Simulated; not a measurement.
# Sn3GeO4: the cell at several levels of theory

How does the equilibrium cell of Sn3GeO4, litharge host depend on the functional? It is relaxed with PBE-D3(BJ) and r2SCAN+rVV10. This is a trial cell built on a prototype, not taken from a measured structure, and it needn't be the compound's ground state.

The runs shown are made with an electronic-structure code. PAW datasets, plane waves, zero pressure. (Calculated; spin-unpolarised; the phase may be known or hypothetical.)

## (1) The system as given

It is orthorhombic, Pmm2 (No. 25); conventional cell a = 3.764 Å, b = 7.529 Å, c = 4.824 Å, 17.09 Å³ an atom. Sn has 4 O at 2.20 Å; O has 4 Sn at 2.20 Å; O has 1 Ge at 2.20 Å and 3 Sn at 2.20 Å; Ge has 4 O at 2.20 Å.

Structure file:

```cif
data_structure
_symmetry_space_group_name_H-M 'Pmm2'
_symmetry_Int_Tables_number 25
_cell_length_a 3.7643
_cell_length_b 7.5286
_cell_length_c 4.8236
_cell_angle_alpha 90.000
_cell_angle_beta 90.000
_cell_angle_gamma 90.000
_cell_volume 136.70
loop_
_atom_site_label
_atom_site_type_symbol
_atom_site_symmetry_multiplicity
_atom_site_Wyckoff_symbol
_atom_site_fract_x
_atom_site_fract_y
_atom_site_fract_z
_atom_site_occupancy
Sn1 Sn 2 h 0.50000 0.75000 0.76463 1
Sn2 Sn 1 a 0.00000 0.00000 0.23537 1
O1 O 1 c 0.50000 0.00000 0.00000 1
O2 O 2 g 0.00000 0.75000 0.00000 1
Ge1 Ge 1 b 0.00000 0.50000 0.23537 1
O3 O 1 d 0.50000 0.50000 0.00000 1
```

## (2) Relaxation with PBE-D3(BJ)

Contents of input.yaml:

```yaml
crystal:
  lattice:
    - [3.76429053, 0.0, 0.0]
    - [0.0, 7.52858106, 0.0]
    - [0.0, 0.0, 4.82360556]
  atoms:
    - { symbol: Sn, position: [0.5, 0.75, 0.76462614] }
    - { symbol: Sn, position: [0.0, 0.0, 0.23537386] }
    - { symbol: O, position: [0.5, 0.0, 0.0] }
    - { symbol: O, position: [0.0, 0.75, 0.0] }
    - { symbol: Sn, position: [0.5, 0.25, 0.76462614] }
    - { symbol: Ge, position: [0.0, 0.5, 0.23537386] }
    - { symbol: O, position: [0.5, 0.5, 0.0] }
    - { symbol: O, position: [0.0, 0.25, 0.0] }
kpoints:
  mp_grid: { grid: [6, 4, 6] }
hamiltonian:
  xc: pbe
  dispersion: d3bj
scf:
  occupations: { method: fermi_dirac, width: 0.02 }
relax:
  f_tol: 0.005
  cell: {}
```

Started as:

```console
$ dft run input.yaml --threads 4 --pin off --max-ram 6451MiB --backend cpu --events-out ev --progress --plain --runs-dir out
```

Log:

```text
Warning: RAYON_NUM_THREADS=4 ignored (pool sized by the plan → 4); use --threads N
Engine: dft, x86_64-unknown-linux-gnu
Pseudopotentials: kind: paw
Pseudopotential: Sn, paw, valence charge 14, recommended cutoff 420 eV (normal), Sn.paw
Pseudopotential: O, paw, valence charge 6, recommended cutoff 420 eV (normal), O.paw
Pseudopotential: Ge, paw, valence charge 14, recommended cutoff 420 eV (normal), Ge.paw
Functional definition: PBE
  parameter kappa = 0.804
  parameter beta = 0.06672455060314922
  exchange = pbe_x(kappa = kappa, mu = beta*pi^2/3)
  correlation = pbe_c(beta = beta)
Crystal: 8 atoms, lattice volume = 136.700 Å³
Basis set: ecut = 420 eV, 2665 PW (Γ), exchange–correlation on 54×108×72 points (8 copies of the dense FFT grid, shifted against one another)
Bands: 48, of which v1, the nominal top of the filled ones, is band 40 counted from 1 (39 counted from 0)
Symmetry: 4 space group operations
Space group: Pmm2 (ITA 25), of the structure as read, at distance tolerance 5.2e-5 Å
k-points: 48 of 144 (time reversal used)
Non-local potential: Sn, projectors of the file, l = 0: 2, l = 1: 2, l = 2: 2, l = 3: 2
Non-local potential: O, projectors of the file, l = 0: 2, l = 1: 2, l = 2: 1
Non-local potential: Ge, projectors of the file, l = 0: 2, l = 1: 2, l = 2: 3, l = 3: 1
PAW form: soft (Blöchl's): semilocal exchange-correlation on the pseudo side does not see the compensation charge
PAW one-centre angular grid: Sn, 590 points (default); XC on 64 Gauss nodes
PAW one-centre angular grid: O, 110 points (default); XC on 64 Gauss nodes
PAW one-centre angular grid: Ge, 590 points (default); XC on 64 Gauss nodes
Initial density: superposition of atomic densities (neutral atoms: chi_scale 0, normalization atom), corrected by the library's trained network
Initial wavefunctions: pseudopotential atomic-orbital guess
Functional: x = pbe(κ = 0.804, μ = 0.2195149727645171), c = pbe(β = 0.06672455060314922)
SCF iter   1: F=—  HF=-24638.629945 eV  |F-HF|=—  |Δ(HF+E_count)|=         —  Δρ=1.86e-3  dr2=3.61e-3  ethr=1.77e-3  ⟨swp⟩=6.3  Hψ=9774  notcnv=0
preconditioner: auto → Resta (q_TF=auto, 2.495 Å⁻¹)  ε∞=3.3  [insulator: Δε(μ)=0.370 eV  Ē_g=18.543 eV  σ=0.020 eV  W_gap=1.00  n_scr=36 (ndim 8)  ℏωp=28.4 eV  f_vac=0.023  D(μ)=0.00/eV (n_scr^D=0)  ε∞_Penn≈3.3]
SCF iter   2: F=—  HF=-24638.630368 eV  |F-HF|=—  |Δ(HF+E_count)|=   4.23e-4  Δρ=1.15e-3  dr2=1.15e-3  ethr=4.52e-6  ⟨swp⟩=2.0  Hψ=4857  notcnv=0  defer=129
SCF iter   3: F=—  HF=-24638.630989 eV  |F-HF|=—  |Δ(HF+E_count)|=   6.20e-4  Δρ=6.82e-4  dr2=6.29e-4  ethr=1.44e-6  ⟨swp⟩=2.0  Hψ=4323  notcnv=0  defer=129
SCF iter   4: F=—  HF=-24638.630902 eV  |F-HF|=—  |Δ(HF+E_count)|=   8.66e-5  Δρ=1.66e-4  dr2=3.07e-5  ethr=7.86e-7  ⟨swp⟩=2.0  Hψ=4085  notcnv=0  defer=129
SCF iter   5: F=—  HF=-24638.630898 eV  |F-HF|=—  |Δ(HF+E_count)|=   3.98e-6  Δρ=7.54e-5  dr2=6.68e-6  ethr=3.83e-8  ⟨swp⟩=2.0  Hψ=4085  notcnv=0  defer=129
SCF iter   6: F=—  HF=-24638.630900 eV  |F-HF|=—  |Δ(HF+E_count)|=   2.23e-6  Δρ=3.21e-5  dr2=1.40e-6  ethr=8.35e-9  ⟨swp⟩=2.0  Hψ=2953  notcnv=0  defer=129
SCF iter   7: F=—  HF=-24638.630901 eV  |F-HF|=—  |Δ(HF+E_count)|=   1.04e-6  Δρ=1.91e-5  dr2=4.75e-7  ethr=1.75e-9  ⟨swp⟩=2.0  Hψ=3027  notcnv=0  defer=129
SCF iter   8: F=-24638.630901 eV  HF=-24638.630901 eV  |F-HF|=1.50e-8  |Δ(HF+E_count)|=   3.96e-8  Δρ=5.05e-6  dr2=3.62e-8  ethr=1.25e-10  ⟨swp⟩=4.0  Hψ=8702  notcnv=0
WARN: dispersion: an atom stands within reach of a switch of its C6 between two reference coordination numbers of its element: through that C6 alone, e_disp changes by 0.025 eV or more while the distances to its neighbours run over a stretch of 0.05 Å that contains this geometry (sites counted from 0 in the run's list of atoms or, in a supercell that it derives, in that cell's: here a list of 8) — site 5 (Ge): coordination number 3.843 (about 3.31 to 4.38 with every neighbour 0.05 Å farther or nearer), switch near 3.408 between the references 3.897 (weight 0.97) and 2.919 (weight 0.03), e_disp changing by some 0.05 eV. This is how the published method behaves, and the energy and the forces stay consistent. Where you compare this geometry's total energy with another's, compare their components.e_disp too, and, where the geometries are yours to choose, keep both on one side of the switch, which a site's coordination number tells: a relaxation that ends in reach of it can search the other side under relax.adjacent_minimum: search, except where no move that the cell, the constraints and the symmetry allow carries the atom there
SCF 1 converged in 8 iterations: F = -24638.630901 eV  dr2 = 3.62e-8
relax step   1: F+E_penalty+E_count = -24638.63090122 eV  Δ(F+E_penalty+E_count) = +0.000e0 eV  max|allowed force component| = 1.215e0 eV/Å  Δτ_max = 0.0000 Å  P = +1.055 GPa  Ω = 136.700 Å³  (8 SCF iters, dr2 threshold 1.00e-7 eV, accepted)
Crystal: 8 atoms, lattice volume = 132.590 Å³
Basis set: ecut = 420 eV, 2579 PW (Γ), exchange–correlation on 54×108×72 points (8 copies of the dense FFT grid, shifted against one another)
Initial density: handed on by an earlier stage of this run
Initial wavefunctions: those handed on with the density
iter 1 solved again at ethr=8.67e-5 eV; its pass at ethr=3.10e-3 eV (dr2=6.93e-2 eV) is discarded
SCF iter   1: F=—  HF=-24638.811911 eV  |F-HF|=—  |Δ(HF+E_count)|=         —  Δρ=7.60e-3  dr2=7.16e-2  ethr=8.67e-5  ⟨swp⟩=2.7  Hψ=12476  notcnv=0
preconditioner: auto → Resta (q_TF=auto, 2.508 Å⁻¹)  ε∞=3.4  [insulator: Δε(μ)=0.192 eV  Ē_g=18.502 eV  σ=0.020 eV  W_gap=0.98  n_scr=38 (ndim 8)  ℏωp=28.8 eV  f_vac=0.014  D(μ)=0.02/eV (n_scr^D=0)  ε∞_Penn≈3.4]
SCF iter   2: F=—  HF=-24638.797320 eV  |F-HF|=—  |Δ(HF+E_count)|=   1.46e-2  Δρ=3.37e-3  dr2=1.27e-2  ethr=8.67e-5  ⟨swp⟩=3.1  Hψ=4055  notcnv=0
SCF iter   3: F=—  HF=-24638.795207 eV  |F-HF|=—  |Δ(HF+E_count)|=   2.11e-3  Δρ=2.01e-3  dr2=4.06e-3  ethr=1.59e-5  ⟨swp⟩=2.0  Hψ=3341  notcnv=0
SCF iter   4: F=—  HF=-24638.794708 eV  |F-HF|=—  |Δ(HF+E_count)|=   4.99e-4  Δρ=6.34e-4  dr2=6.60e-4  ethr=5.08e-6  ⟨swp⟩=2.0  Hψ=3503  notcnv=0
SCF iter   5: F=—  HF=-24638.794696 eV  |F-HF|=—  |Δ(HF+E_count)|=   1.16e-5  Δρ=3.52e-4  dr2=1.56e-4  ethr=8.24e-7  ⟨swp⟩=2.0  Hψ=3154  notcnv=0
SCF iter   6: F=—  HF=-24638.794681 eV  |F-HF|=—  |Δ(HF+E_count)|=   1.47e-5  Δρ=9.28e-5  dr2=1.09e-5  ethr=1.95e-7  ⟨swp⟩=2.0  Hψ=3165  notcnv=0
SCF iter   7: F=—  HF=-24638.794689 eV  |F-HF|=—  |Δ(HF+E_count)|=   7.48e-6  Δρ=2.61e-5  dr2=9.86e-7  ethr=1.37e-8  ⟨swp⟩=2.0  Hψ=3148  notcnv=0
SCF iter   8: F=-24638.794689 eV  HF=-24638.794690 eV  |F-HF|=4.84e-7  |Δ(HF+E_count)|=   1.19e-6  Δρ=2.34e-5  dr2=6.49e-7  ethr=1.00e-9  ⟨swp⟩=5.0  Hψ=8503  notcnv=0
SCF 2 converged in 8 iterations: F = -24638.794689 eV  dr2 = 6.49e-7
relax step   2: F+E_penalty+E_count = -24638.79468945 eV  Δ(F+E_penalty+E_count) = -1.638e-1 eV  max|allowed force component| = 6.287e-1 eV/Å  Δτ_max = 0.1106 Å  P = -0.469 GPa  Ω = 132.590 Å³  energy of the carried Pulay correction = +1.202e-2 eV  (8 SCF iters, dr2 threshold 8.00e-7 eV, accepted)
Crystal: 8 atoms, lattice volume = 134.650 Å³
Basis set: ecut = 420 eV, 2643 PW (Γ), exchange–correlation on 54×108×72 points (8 copies of the dense FFT grid, shifted against one another)
iter 1 solved again at ethr=2.46e-5 eV; its pass at ethr=3.10e-3 eV (dr2=1.97e-2 eV) is discarded
SCF iter   1: F=—  HF=-24638.849936 eV  |F-HF|=—  |Δ(HF+E_count)|=         —  Δρ=4.59e-3  dr2=2.04e-2  ethr=2.46e-5  ⟨swp⟩=2.9  Hψ=11688  notcnv=0
preconditioner: auto → Resta (q_TF=auto, 2.502 Å⁻¹)  ε∞=3.4  [insulator: Δε(μ)=0.442 eV  Ē_g=18.595 eV  σ=0.020 eV  W_gap=1.00  n_scr=38 (ndim 8)  ℏωp=28.6 eV  f_vac=0.015  D(μ)=0.00/eV (n_scr^D=0)  ε∞_Penn≈3.4]
SCF iter   2: F=—  HF=-24638.846593 eV  |F-HF|=—  |Δ(HF+E_count)|=   3.34e-3  Δρ=2.20e-3  dr2=3.70e-3  ethr=2.46e-5  ⟨swp⟩=3.0  Hψ=4400  notcnv=0
SCF iter   3: F=—  HF=-24638.846457 eV  |F-HF|=—  |Δ(HF+E_count)|=   1.36e-4  Δρ=1.29e-3  dr2=1.84e-3  ethr=4.62e-6  ⟨swp⟩=2.2  Hψ=3650  notcnv=0
SCF iter   4: F=—  HF=-24638.846217 eV  |F-HF|=—  |Δ(HF+E_count)|=   2.40e-4  Δρ=3.11e-4  dr2=1.35e-4  ethr=2.30e-6  ⟨swp⟩=2.0  Hψ=3323  notcnv=0
SCF iter   5: F=—  HF=-24638.846188 eV  |F-HF|=—  |Δ(HF+E_count)|=   2.85e-5  Δρ=1.11e-4  dr2=1.56e-5  ethr=1.68e-7  ⟨swp⟩=2.0  Hψ=2947  notcnv=0
SCF iter   6: F=—  HF=-24638.846190 eV  |F-HF|=—  |Δ(HF+E_count)|=   2.03e-6  Δρ=4.79e-5  dr2=3.07e-6  ethr=1.94e-8  ⟨swp⟩=2.0  Hψ=4224  notcnv=0
SCF iter   7: F=-24638.846191 eV  HF=-24638.846191 eV  |F-HF|=1.20e-7  |Δ(HF+E_count)|=   7.59e-7  Δρ=1.50e-5  dr2=2.77e-7  ethr=1.00e-9  ⟨swp⟩=5.0  Hψ=8503  notcnv=0
SCF 3 converged in 7 iterations: F = -24638.846191 eV  dr2 = 2.77e-7
relax step   3: F+E_penalty+E_count = -24638.84619096 eV  Δ(F+E_penalty+E_count) = -5.150e-2 eV  max|allowed force component| = 3.256e-1 eV/Å  Δτ_max = 0.0499 Å  P = -0.128 GPa  Ω = 134.650 Å³  energy of the carried Pulay correction = +5.949e-3 eV  (7 SCF iters, dr2 threshold 8.00e-7 eV, accepted)
[... from here on, the SCF cycles and remarks between the steps are left out ...]
relax step   4: F+E_penalty+E_count = -24638.85954856 eV  Δ(F+E_penalty+E_count) = -1.336e-2 eV  max|allowed force component| = 2.369e-1 eV/Å  Δτ_max = 0.0447 Å  P = -0.398 GPa  Ω = 134.288 Å³  energy of the carried Pulay correction = +7.007e-3 eV  (7 SCF iters, dr2 threshold 8.00e-7 eV, accepted)
relax step   5: F+E_penalty+E_count = -24638.86796557 eV  Δ(F+E_penalty+E_count) = -8.417e-3 eV  max|allowed force component| = 2.383e-2 eV/Å  Δτ_max = 0.0114 Å  P = +0.189 GPa  Ω = 133.576 Å³  energy of the carried Pulay correction = +9.100e-3 eV  (6 SCF iters, dr2 threshold 8.00e-7 eV, accepted)
relax step   6: F+E_penalty+E_count = -24638.86806076 eV  Δ(F+E_penalty+E_count) = -9.519e-5 eV  max|allowed force component| = 1.909e-2 eV/Å  Δτ_max = 0.0031 Å  P = +0.065 GPa  Ω = 133.753 Å³  energy of the carried Pulay correction = +8.578e-3 eV  (5 SCF iters, dr2 threshold 3.75e-7 eV, accepted)
relax step   7: F+E_penalty+E_count = -24638.86965838 eV  Δ(F+E_penalty+E_count) = -1.598e-3 eV  max|allowed force component| = 4.643e-3 eV/Å  Δτ_max = 0.0170 Å  P = +0.020 GPa  Ω = 133.706 Å³  energy of the carried Pulay correction = +8.719e-3 eV  (6 SCF iters, dr2 threshold 9.42e-8 eV, accepted)
relax step   8: F+E_penalty+E_count = -24638.86952281 eV  Δ(F+E_penalty+E_count) = +1.356e-4 eV  max|allowed force component| = 1.339e-3 eV/Å  Δτ_max = 0.0052 Å  P = -0.001 GPa  Ω = 133.797 Å³  energy of the carried Pulay correction = +8.450e-3 eV  (6 SCF iters, dr2 threshold 8.27e-9 eV, accepted)
relax step   9: F+E_penalty+E_count = -24638.86530631 eV  Δ(F+E_penalty+E_count) = +4.216e-3 eV  max|allowed force component| = 2.068e-3 eV/Å  Δτ_max = 0.0000 Å  P = -0.068 GPa  Ω = 133.797 Å³  stress off target by 1.80e-1 GPa  SCF on the basis re-selected at this cell (its energy is not comparable with the rows above)  (7 SCF iters)
relax step  10: F+E_penalty+E_count = -24638.86856812 eV  Δ(F+E_penalty+E_count) = -3.262e-3 eV  max|allowed force component| = 3.576e-2 eV/Å  Δτ_max = 0.0197 Å  P = +0.008 GPa  Ω = 132.925 Å³  energy of the carried Pulay correction = +2.403e-3 eV  (7 SCF iters, dr2 threshold 8.11e-8 eV, accepted)
relax step  11: F+E_penalty+E_count = -24638.86783818 eV  Δ(F+E_penalty+E_count) = +7.299e-4 eV  max|allowed force component| = 3.779e-3 eV/Å  Δτ_max = 0.0051 Å  P = +0.012 GPa  Ω = 133.308 Å³  energy of the carried Pulay correction = +1.334e-3 eV  (6 SCF iters, dr2 threshold 7.99e-8 eV, accepted)
iter 1 solved again at ethr=9.94e-8 eV; its pass at ethr=3.10e-3 eV (dr2=7.96e-5 eV) is discarded
SCF iter   1: F=—  HF=-24638.866609 eV  |F-HF|=—  |Δ(HF+E_count)|=         —  Δρ=1.52e-4  dr2=1.40e-6  ethr=9.94e-8  ⟨swp⟩=3.0  Hψ=15560  notcnv=0
preconditioner: auto → Resta (q_TF=auto, 2.506 Å⁻¹)  ε∞=3.4  [insulator: Δε(μ)=0.200 eV  Ē_g=18.595 eV  σ=0.020 eV  W_gap=0.99  n_scr=36 (ndim 8)  ℏωp=28.8 eV  f_vac=0.013  D(μ)=0.01/eV (n_scr^D=0)  ε∞_Penn≈3.4]
SCF iter   2: F=—  HF=-24638.866814 eV  |F-HF|=—  |Δ(HF+E_count)|=   2.05e-4  Δρ=7.67e-5  dr2=3.63e-7  ethr=1.75e-9  ⟨swp⟩=2.0  Hψ=3050  notcnv=0
SCF iter   3: F=—  HF=-24638.866901 eV  |F-HF|=—  |Δ(HF+E_count)|=   8.71e-5  Δρ=1.37e-5  dr2=1.89e-7  ethr=4.54e-10  ⟨swp⟩=2.0  Hψ=3264  notcnv=0
SCF iter   4: F=—  HF=-24638.866901 eV  |F-HF|=—  |Δ(HF+E_count)|=   4.09e-7  Δρ=1.54e-6  dr2=1.52e-9  ethr=2.37e-10  ⟨swp⟩=2.0  Hψ=3049  notcnv=0
SCF iter   5: F=—  HF=-24638.866901 eV  |F-HF|=—  |Δ(HF+E_count)|=   1.55e-9  Δρ=8.00e-7  dr2=5.15e-10  ethr=1.90e-12  ⟨swp⟩=2.0  Hψ=4225  notcnv=0
SCF iter   6: F=—  HF=-24638.866901 eV  |F-HF|=—  |Δ(HF+E_count)|=  5.53e-10  Δρ=3.13e-7  dr2=8.21e-11  ethr=1.00e-12  ⟨swp⟩=2.0  Hψ=2781  notcnv=0
SCF iter   7: F=-24638.866901 eV  HF=-24638.866901 eV  |F-HF|=7.28e-12  |Δ(HF+E_count)|=  1.09e-10  Δρ=1.50e-7  dr2=2.27e-11  ethr=1.00e-12  ⟨swp⟩=5.0  Hψ=7479  notcnv=0
SCF 12 converged in 7 iterations: F = -24638.866901 eV  dr2 = 2.27e-11
relax step  12: F+E_penalty+E_count = -24638.86690114 eV  Δ(F+E_penalty+E_count) = +9.370e-4 eV  max|allowed force component| = 3.951e-3 eV/Å  Δτ_max = 0.0000 Å  P = +0.004 GPa  Ω = 133.308 Å³  stress off target by 4.88e-2 GPa  SCF on the basis re-selected at this cell (its energy is not comparable with the rows above)  (7 SCF iters)
basis re-selected at this cell: Δ(F+E_penalty+E_count) = +9.370e-4 eV, ΔP = -0.008 GPa vs the last step (what re-selecting the basis moved, of the pressure what is left beyond the Pulay correction that the steps carried, after the strain that the cell walked since its last selection, with what the two solves' SCF thresholds leave and, on support functions, any second-order correction that the steps lacked; it is no measure of the basis error at this ecutwfc). This SCF's stress stands 4.88e-2 GPa from its target on what of the cell is left free (relax.cell.stress_tol is 5.00e-2 GPa) and its largest allowed force component is 3.95e-3 eV/Å (relax.f_tol is 5.00e-3 eV/Å): within both
SCF converged after 7 iterations
Free energy (F): -24638.866901 eV
Harris-Foulkes:  -24638.866901 eV  (|F-HF|=7.28e-12)
Internal energy: -24638.866868 eV  (E = F + TS)
E sigma→0 (E₀):  -24638.866885 eV
Entropy (-TS):   -0.000033 eV (-0.004 meV/atom)
Fermi energy:    9.730590 eV
--- Per-component energies (eV) ---
  E_band       = -418.890034
  E_kinetic    = 1370.583182
  E_local      = -6681.911857  (includes V_loc(G=0)·N_el)
  E_nonlocal   = 512.125390
  E_hartree    = 3312.185179
  E_xc         = -1518.472867
  E_vxc        = -729.135896  (∫ρ·V_xc dr)
  E_paw        = -15057.847123  (= ΣΔE_a)
  E_vpaw       = -1514.931177  (= ΣTr[D̂ρ^β])
  E_aug_tail   = 0.009920  (compensation charges beyond the density's cutoff)
  E_ewald      = -6573.724185
  E_disp       = -1.814507  (pairwise vdW)
  E_smearing   = -0.000033  (= −TS)
  E_closure    = 0.000000  (closes the sum)
  Σ components = -24638.866901   (vs F -24638.866901, Δ=0.00e0)
--- Forces (eV/Å), atoms counted from 1 ---
  atom   1  Sn    -0.00000000    -0.00294122    -0.00244263
  atom   2  Sn     0.00000000     0.00000000     0.00395049
  atom   3  O      0.00000000     0.00000000     0.00210935
  atom   4  O      0.00000000     0.00047901    -0.00073739
  atom   5  Sn    -0.00000000     0.00294122    -0.00244263
  atom   6  Ge     0.00000000     0.00000000     0.00061018
  atom   7  O      0.00000000     0.00000000    -0.00031043
  atom   8  O      0.00000000    -0.00047901    -0.00073739
  max |Σ_I F_I| component: 4.51e-7 eV/Å
--- Stress (GPa, compression-positive) ---
        0.048767       0.000000       0.000000
        0.000000      -0.044274       0.000000
        0.000000       0.000000       0.007263
  P = ⅓ Tr σ = 0.0039 GPa (0.039 kbar)
--- Relaxed structure (10 steps of the walk, 10 accepted, 2 SCFs on fresh bases) ---
  F+E_penalty+E_count = -24638.86690114 eV   max|allowed force component| = 3.951e-3 eV/Å   (the final SCF, on the basis selected at the relaxed cell)
  cell:  # Å, volume = 133.3082 Å³
    - [3.8812389375903, 0.0, 0.0]
    - [0.0, 7.346385848650498, 0.0]
    - [0.0, 0.0, 4.675336037508777]
  atoms:
    - { symbol: Sn, position: [0.5, 0.7434377329374277, 0.7522708477640639] }
    - { symbol: Sn, position: [0.0, 1.8001436191043424e-21, 0.2499801563640221] }
    - { symbol: O, position: [0.5, 1.8001436191043424e-21, 0.005529765842055469] }
    - { symbol: O, position: [0.0, 0.7378171691800767, -0.0044808009187553765] }
    - { symbol: Sn, position: [0.5, 0.2565622670625723, 0.7522708477640639] }
    - { symbol: Ge, position: [0.0, 0.5, 0.2204300440373079] }
    - { symbol: O, position: [0.5, 0.5, 0.02847994006599736] }
    - { symbol: O, position: [0.0, 0.2621828308199232, -0.004480800918755377] }
```

Wall time 45 s (4 threads of Intel Xeon 6975P-C (Granite Rapids), shared host); peak memory 0.64 GiB.

Ionic steps:

| step | energy change (meV/atom) | largest force (eV/Å) | pressure (GPa) | volume (Å³/atom) |
| --- | --- | --- | --- | --- |
| 1 | 0.0 | 1.2150 | 1.05 | 17.087 |
| 2 | -20.5 | 0.6287 | -0.47 | 16.574 |
| 3 | -26.9 | 0.3256 | -0.13 | 16.831 |
| 4 | -28.6 | 0.2369 | -0.40 | 16.786 |
| 5 | -29.6 | 0.0238 | 0.19 | 16.697 |
| 6 | -29.6 | 0.0191 | 0.07 | 16.719 |
| 7 | -29.8 | 0.0046 | 0.02 | 16.713 |
| 8 | -29.8 | 0.0013 | 0.00 | 16.725 |
| 9 | -29.3 | 0.0021 | -0.07 | 16.725 |
| 10 | -29.7 | 0.0358 | 0.01 | 16.616 |
| 11 | -29.6 | 0.0038 | 0.01 | 16.664 |
| 12 | -29.5 | 0.0040 | 0.00 | 16.664 |

Steps 9, 12 solve the same cell on a plane-wave basis chosen anew, so the energy can jump there without a move.

The table lists every geometry solved, with passes on a fresh basis, whose energies don't compare exactly with the rows above.

```
                       before   after   change
                a (Å)   3.764   3.881  +3.11 %
                b (Å)   7.529   7.346  -2.42 %
                c (Å)   4.824   4.675  -3.07 %
     volume (Å³/atom)  17.087  16.664  -2.48 %
shortest distance (Å)   2.198   2.039  -7.23 %
          space group    Pmm2    Pmm2     same
```

(Part 1 of 2 ends here.)
